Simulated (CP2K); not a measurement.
# GFN2-xTB run of CH3AlF2O (SMILES C[O][Al]([F])[F])

Aim: the energy difference between two shapes of CH3AlF2O at GFN2-xTB, from 2 runs. 

Program for the calculation: CP2K 2026.2.

1 further run of the same task is left out (it didn't finish).

### 1 The molecule

CH3AlF2O: 8 atoms, total charge 0, spin state singlet. As SMILES, `C[O][Al]([F])[F]`. Geometry: relaxed at PBE0-D4/def2-TZVP.

Bond lengths: C1–O2 1.401 Å, O2–Al3 1.661 Å, Al3–F4 1.634 Å, Al3–F5 1.639 Å, C1–H6 1.095 Å, C1–H7 1.094 Å, C1–H8 1.094 Å. Angles: C1–O2–Al3 136.9°, O2–Al3–F4 119.6°, O2–Al3–F5 122.1°, F4–Al3–F5 118.3°, O2–C1–H6 112.5°, O2–C1–H7 109.7°, O2–C1–H8 109.7°, H6–C1–H7 108.4°, H6–C1–H8 108.4°, H7–C1–H8 108.1°.

### 2 Energy and forces at GFN2-xTB

Contents of mol.inp:

```
&global
 project mol
 run_type ENERGY_FORCE
 print_level MEDIUM
&end global

&force_eval
 method QS
 &dft
  charge 0
  multiplicity 1
  ! Quickstep
  &qs
   method XTB
   eps_default 1.0E-10
   &xtb
    gfn_type TBLITE
    &tblite
     method GFN2
    &end tblite
    check_atomic_charges F
   &end xtb
  &end qs
  ! isolated system
  &poisson
   periodic NONE
   poisson_solver ANALYTIC
  &end poisson
  &scf
   scf_guess ATOMIC
   eps_scf 1.0E-06
   max_scf 150
   added_mos 2
   &diagonalization
    algorithm STANDARD
   &end diagonalization
   &mixing
    method DIRECT_P_MIXING
    alpha 0.4
   &end mixing
   &smear ON
    method FERMI_DIRAC
    electronic_temperature [K] 300
   &end smear
  &end scf
  &print
   &moments
    periodic F
    reference COM
    max_moment 1
   &end moments
   &mo ON
    energies T
    occupation_numbers T
    ndigits 6
    &each
     qs_scf 0
    &end each
    add_last NUMERIC
   &end mo
   &hirshfeld OFF
   &end hirshfeld
  &end print
 &end dft
 &subsys
  &cell
   abc [angstrom] 10.7 12.1 11.8
   periodic NONE
  &end cell
  &coord
   C     -0.239000     0.900700     0.881500
   O     -0.459800    -0.316300     0.222600
   Al     0.227600    -1.156300    -1.035300
   F     -0.392600    -2.602700    -1.474500
   F      1.520300    -0.581200    -1.861800
   H      0.609600     1.454200     0.465200
   H     -0.042800     0.715700     1.941600
   H     -1.131100     1.528900     0.804800
  &end coord
  &topology
   &center_coordinates
   &end center_coordinates
  &end topology
 &end subsys
 ! extra output
 &print
  &forces ON
  &end forces
 &end print
&end force_eval
```

Command:

```console
$ OMP_NUM_THREADS=1 cp2k.psmp -i mol.inp > mol.out 2>&1
```

Log:

```text
CP2K| version string:                                       CP2K version 2026.2
[...]
 GLOBAL| Method name                                                        CP2K
[...]
 GLOBAL| Run type                                                   ENERGY_FORCE
[...]
                             - Atoms:                                          8
[...]
                             - Spherical basis functions:                     28
[...]
 Number of electrons:                                                         30
[...]
  *** SCF run converged in    16 steps ***
[...]
  Fermi energy:                                                -0.33023548663469
[...]
 TB_DIPOLE| Moment [Debye]         -0.23800098       2.12391570       1.74573175
 TB_DIPOLE| Derivative [a.u.]       0.00000000       0.00000000       0.00000000
[...]
 ENERGY| Total FORCE_EVAL ( QS ) energy [hartree]            -18.475936555350906
 FORCES| Atomic forces [hartree/bohr]
 FORCES|   Atom     x               y               z               |f|
 FORCES|      1  8.70446370E-04  8.53043073E-03  5.35977922E-03   1.01120304E-02
 FORCES|      2  3.17598953E-03 -3.95192583E-03 -5.87634024E-03   7.76118560E-03
 FORCES|      3 -4.05036313E-03 -5.22594043E-04  3.50520215E-03   5.38191306E-03
 FORCES|      4 -8.91290268E-04 -3.73676937E-04  5.80658589E-04   1.12747381E-03
 FORCES|      5  2.63224266E-03  1.30078062E-03 -1.59122714E-03   3.33957115E-03
 FORCES|      6 -1.48734945E-03 -1.59312804E-03  2.68744463E-04   2.19601661E-03
 FORCES|      7  2.74215243E-04 -1.98624924E-03 -7.13813976E-04   2.12835862E-03
 FORCES|      8 -5.23890958E-04 -1.40363726E-03 -1.53300306E-03   2.14353859E-03
 FORCES| Sum    -6.19079440E-17 -2.10985743E-16 -4.01154804E-17
 FORCES| Total atomic force                                       2.23510244E-16
[...]
```

It took 0.44 s on 1 thread of Arm Neoverse N1, shared host; peak memory 0.14 GiB.

### 3 The distorted shape at the same level

Contents of job.inp:

```
&GLOBAL
  PROJECT_NAME job
  RUN_TYPE ENERGY_FORCE
  PRINT_LEVEL MEDIUM
&END

&FORCE_EVAL
  METHOD QUICKSTEP
  &DFT
    &QS
      METHOD XTB
      EPS_DEFAULT 1.0E-10
      &XTB
        GFN_TYPE TBLITE
        &TBLITE
          METHOD GFN2
        &END
        CHECK_ATOMIC_CHARGES F
      &END
    &END
    &POISSON
      PERIODIC NONE
      POISSON_SOLVER ANALYTIC
    &END
    &SCF
      SCF_GUESS ATOMIC
      EPS_SCF 1.0E-06
      MAX_SCF 150
      ADDED_MOS 2
      &DIAGONALIZATION
        ALGORITHM STANDARD
      &END
      &MIXING
        METHOD DIRECT_P_MIXING
        ALPHA 0.4
      &END
      &SMEAR ON
        METHOD FERMI_DIRAC
        ELECTRONIC_TEMPERATURE [K] 300
      &END
    &END
    &PRINT
      &MOMENTS
        PERIODIC F
        REFERENCE COM
        MAX_MOMENT 1
      &END
      &MO ON
        ENERGIES T
        OCCUPATION_NUMBERS T
        NDIGITS 6
        &EACH
          QS_SCF 0
        &END
        ADD_LAST NUMERIC
      &END
      &HIRSHFELD OFF
      &END
    &END
  &END
  &SUBSYS
    &CELL
      ABC 10.6 12.1 11.7
      PERIODIC NONE
    &END
    &COORD
      C     -0.151464     0.873143     0.740357
      O     -0.431327    -0.283025     0.241347
      Al     0.219330    -1.221461    -0.989853
      F     -0.456661    -2.637208    -1.381168
      F      1.530163    -0.571183    -1.775922
      H      0.614175     1.406555     0.444108
      H     -0.071315     0.753774     1.959715
      H     -1.118354     1.485693     0.829817
    &END
    &TOPOLOGY
      &CENTER_COORDINATES
      &END
    &END
  &END
  &PRINT
    &FORCES ON
    &END
  &END
&END
```

Command:

```console
$ OMP_NUM_THREADS=1 cp2k.psmp job.inp > job.out
```

Log:

```text
CP2K| version string:                                       CP2K version 2026.2
[...]
 GLOBAL| Method name                                                        CP2K
[...]
 GLOBAL| Run type                                                   ENERGY_FORCE
[...]
                             - Atoms:                                          8
[...]
                             - Spherical basis functions:                     28
[...]
 Number of electrons:                                                         30
[...]
  *** SCF run converged in    16 steps ***
[...]
  Fermi energy:                                                -0.33874657641009
[...]
 TB_DIPOLE| Moment [Debye]         -0.12703175       1.42557283       1.00742734
 TB_DIPOLE| Derivative [a.u.]       0.00000000       0.00000000       0.00000000
[...]
 ENERGY| Total FORCE_EVAL ( QS ) energy [hartree]            -18.442316952181738
 FORCES| Atomic forces [hartree/bohr]
 FORCES|   Atom     x               y               z               |f|
 FORCES|      1 -9.46421352E-02  3.37260825E-02  1.38304974E-01   1.70946916E-01
 FORCES|      2 -5.67745588E-03 -8.33141947E-02 -5.00592338E-02   9.73622896E-02
 FORCES|      3  5.61015582E-03  1.62588624E-02  3.25930596E-03   1.75056428E-02
 FORCES|      4 -3.04525083E-03 -7.58923869E-03 -1.53634887E-03   8.32048463E-03
 FORCES|      5 -4.83593889E-03 -5.46113577E-03  1.67964211E-03   7.48541959E-03
 FORCES|      6  7.17415413E-02  4.78291740E-02 -3.41079190E-02   9.27244777E-02
 FORCES|      7  1.30322095E-02 -3.68478248E-04 -3.82465307E-02   4.04075658E-02
 FORCES|      8  1.78168741E-02 -1.08107146E-03 -1.92938897E-02   2.62842900E-02
 FORCES| Sum     6.59194921E-17  8.89045781E-18  4.51028104E-17
 FORCES| Total atomic force                                       8.03659330E-17
[...]
```

Wall time 0.46 s (1 thread of Arm Neoverse N1, shared host); peak memory 0.14 GiB.

### 4 Summary of results

Level: GFN2-xTB.

| quantity | value |
| --- | --- |
| first shape: total energy | -18.47594 Eh |
| first shape: dipole moment (from atomic charges alone) | 2.76 D |
| first shape: HOMO energy | -12.34 eV |
| first shape: LUMO energy | -8.09 eV |
| first shape: HOMO–LUMO gap | 4.25 eV |
| first shape: largest force on an atom | 0.520 eV/Å |
| distorted shape: total energy | -18.44232 Eh |
| distorted shape: dipole moment (from atomic charges alone) | 1.75 D |
| distorted shape: HOMO energy | -11.64 eV |
| distorted shape: LUMO energy | -8.32 eV |
| distorted shape: HOMO–LUMO gap | 3.32 eV |
| distorted shape: largest force on an atom | 8.790 eV/Å |
| energy change with the atoms displaced | 0.915 eV |

With the atoms displaced the energy rises by 0.91 eV (21.1 kcal/mol). The first shape isn't relaxed at this level, so the change isn't measured from a minimum. The largest force (first shape) is 0.52 eV/Å: the shape isn't a stationary point for this species at this level. The dipole (first shape) comes from point charges on the atoms alone, without atomic dipoles, so it is partial. The dipole (distorted shape) comes from point charges on the atoms alone, without atomic dipoles, so it is partial.
